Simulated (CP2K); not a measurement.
# TaF5 (tantalum pentafluoride) at GFN1-xTB

What is the vertical ionisation energy of TaF5 (tantalum pentafluoride) at GFN1-xTB? 

Program for the calculation: CP2K 2026.2.

3 further runs of the same task are left out: 2 that didn't finish, 1 set aside as unsound or not needed.

### 1 The structure to begin with

TaF5: 6 atoms, total charge 0, spin state singlet. SMILES: `F[Ta](F)(F)(F)F`. The shape is that of a PBE0-D4/def2-TZVP optimisation.

Bond lengths: F1–Ta2 1.876 Å, Ta2–F3 1.846 Å, Ta2–F4 1.846 Å, Ta2–F5 1.876 Å, Ta2–F6 1.846 Å. Angles: F1–Ta2–F3 90.0°, F1–Ta2–F4 90.0°, F1–Ta2–F5 180.0°, F1–Ta2–F6 90.0°, F3–Ta2–F4 120.0°, F3–Ta2–F5 90.0°, F3–Ta2–F6 120.0°, F4–Ta2–F5 90.0°, F4–Ta2–F6 120.0°, F5–Ta2–F6 90.0°.

### 2 A single-point energy at GFN1-xTB

calc.inp

```
&GLOBAL
  PROJECT calc
  RUN_TYPE ENERGY
  PRINT_LEVEL MEDIUM
&END

&FORCE_EVAL
  METHOD QS
  &DFT
    CHARGE 0
    MULTIPLICITY 1
    # Quickstep
    &QS
      METHOD XTB
      EPS_DEFAULT 1.0E-10
      &XTB
        GFN_TYPE 1
        CHECK_ATOMIC_CHARGES F
      &END
    &END
    &POISSON
      PERIODIC NONE
      POISSON_SOLVER ANALYTIC
    &END
    # SCF settings
    &SCF
      SCF_GUESS ATOMIC
      EPS_SCF 1.0E-06
      MAX_SCF 100
      ADDED_MOS 4
      &DIAGONALIZATION
        ALGORITHM STANDARD
      &END
      &MIXING
        METHOD DIRECT_P_MIXING
        ALPHA 0.4
      &END
      &SMEAR ON
        METHOD FERMI_DIRAC
        ELECTRONIC_TEMPERATURE [K] 300
      &END
    &END
    # extra output
    &PRINT
      &MOMENTS
        PERIODIC F
        REFERENCE COM
        MAX_MOMENT 1
      &END
      &MO ON
        ENERGIES T
        OCCUPATION_NUMBERS T
        NDIGITS 6
        &EACH
          QS_SCF 0
        &END
        ADD_LAST NUMERIC
      &END
      &HIRSHFELD OFF
      &END
    &END
  &END
  &SUBSYS
    &CELL
      ABC [angstrom] 14.6 14.6 14.7
      PERIODIC NONE
    &END
    &COORD
      F      6.013800     5.995215     8.508565
      Ta     7.044050     7.284995     7.617985
      F      8.586200     6.423285     8.153715
      F      6.237790     6.826925     6.021785
      F      8.074060     8.575065     6.727545
      F      6.307940     8.604785     8.678215
    &END
  &END
&END
```

On the command line:

```bash
$ OMP_NUM_THREADS=1 cp2k.psmp -i calc.inp > calc.out 2>&1
```

Log:

```text
CP2K| version string:                                       CP2K version 2026.2
[...]
 GLOBAL| Method name                                                        CP2K
[...]
 GLOBAL| Run type                                                         ENERGY
[...]
                             - Atoms:                                          6
[...]
                             - Spherical basis functions:                     29
[...]
 Number of electrons:                                                         40
[...]
     1 P_Mix/Diag. 0.40E+00    0.0     0.53357912       -27.7361281229 -2.77E+01
[...]
    10 DIIS/Diag.  0.45E-06    0.0     0.00000031       -27.9456803784 -4.61E-12
  *** SCF run converged in    10 steps ***
[...]
  Fermi energy:                                                -0.33257805835550
[...]
 TB_DIPOLE| Moment [Debye]          0.00093024      -0.00065807       0.00013320
 TB_DIPOLE| Derivative [a.u.]       0.00000000       0.00000000       0.00000000
[...]
 ENERGY| Total FORCE_EVAL ( QS ) energy [hartree]            -27.945680378353337
[...]
```

Run time: 0.34 s. Hardware: 1 thread of Arm Neoverse V1, shared host.

### 3 The doublet cation, same level

job.inp

```
&FORCE_EVAL
 METHOD QUICKSTEP
 &DFT
  CHARGE 1
  MULTIPLICITY 2
  UNRESTRICTED_KOHN_SHAM T
  &QS
   METHOD XTB
   EPS_DEFAULT 1.0E-10
   &XTB
    GFN_TYPE 1
    CHECK_ATOMIC_CHARGES F
   &END XTB
  &END QS
  # no periodic images
  &POISSON
   PERIODIC NONE
   POISSON_SOLVER ANALYTIC
  &END POISSON
  &SCF
   SCF_GUESS ATOMIC
   EPS_SCF 1.0E-06
   MAX_SCF 40
   &OT
    MINIMIZER CG
    PRECONDITIONER FULL_SINGLE_INVERSE
   &END OT
   &OUTER_SCF
    EPS_SCF 1.0E-06
    MAX_SCF 10
   &END OUTER_SCF
  &END SCF
  &PRINT
   &MOMENTS
    PERIODIC F
    REFERENCE COM
    MAX_MOMENT 1
   &END MOMENTS
   &MO_CUBES
    NLUMO 3
    NHOMO -1
    WRITE_CUBE F
   &END MO_CUBES
   &HIRSHFELD OFF
   &END HIRSHFELD
  &END PRINT
 &END DFT
 # structure
 &SUBSYS
  &CELL
   ABC 14.6 14.6 14.7
   PERIODIC NONE
  &END CELL
  &COORD
   F      6.013800     5.995215     8.508565
   Ta     7.044050     7.284995     7.617985
   F      8.586200     6.423285     8.153715
   F      6.237790     6.826925     6.021785
   F      8.074060     8.575065     6.727545
   F      6.307940     8.604785     8.678215
  &END COORD
 &END SUBSYS
&END FORCE_EVAL

&GLOBAL
 PROJECT_NAME job
 RUN_TYPE ENERGY
 PRINT_LEVEL MEDIUM
&END GLOBAL
```

On the command line:

```bash
$ OMP_NUM_THREADS=1 cp2k.psmp job.inp > job.out
```

Log:

```text
CP2K| version string:                                       CP2K version 2026.2
[...]
 GLOBAL| Method name                                                        CP2K
[...]
 GLOBAL| Run type                                                         ENERGY
[...]
                             - Atoms:                                          6
[...]
                             - Spherical basis functions:                     29
[...]
 Number of electrons:                                                         20
[...]
     1 OT CG       0.80E-01    0.0     0.03611319       -27.1694819878 -2.72E+01
[...]
    30 OT CG       0.23E+00    0.0     0.00000098       -27.3269501311 -3.63E-10
  *** SCF run converged in    30 steps ***
[...]
 TB_DIPOLE| Moment [Debye]         -0.01282636       0.02383870       0.01968067
 TB_DIPOLE| Derivative [a.u.]       0.00000000       0.00000000       0.00000000
[...]
 ENERGY| Total FORCE_EVAL ( QS ) energy [hartree]            -27.326950131051486
[...]
```

Wall time 0.95 s (1 thread of Arm Neoverse V1, shared host).

### 4 What came out

At GFN1-xTB:

| quantity | value |
| --- | --- |
| singlet TaF5: total energy | -27.94568 Eh |
| singlet TaF5: dipole moment (from atomic charges alone) | 0.00 D |
| singlet TaF5: HOMO energy | -13.44 eV |
| singlet TaF5: LUMO energy | -8.15 eV |
| singlet TaF5: HOMO–LUMO gap | 5.29 eV |
| singlet TaF5: dispersion energy | -3.35 kJ/mol |
| doublet cation: total energy | -27.32695 Eh |
| doublet cation: HOMO energy (highest over α and β) | -20.14 eV |
| doublet cation: dispersion energy | -3.35 kJ/mol |
| vertical ionisation energy (to the doublet cation) | 16.837 eV |

What this shows: Removing an electron at fixed nuclei costs 16.84 eV (388 kcal/mol). xTB total energies overstate such differences by several eV unless an empirical shift is taken off; none is applied here.
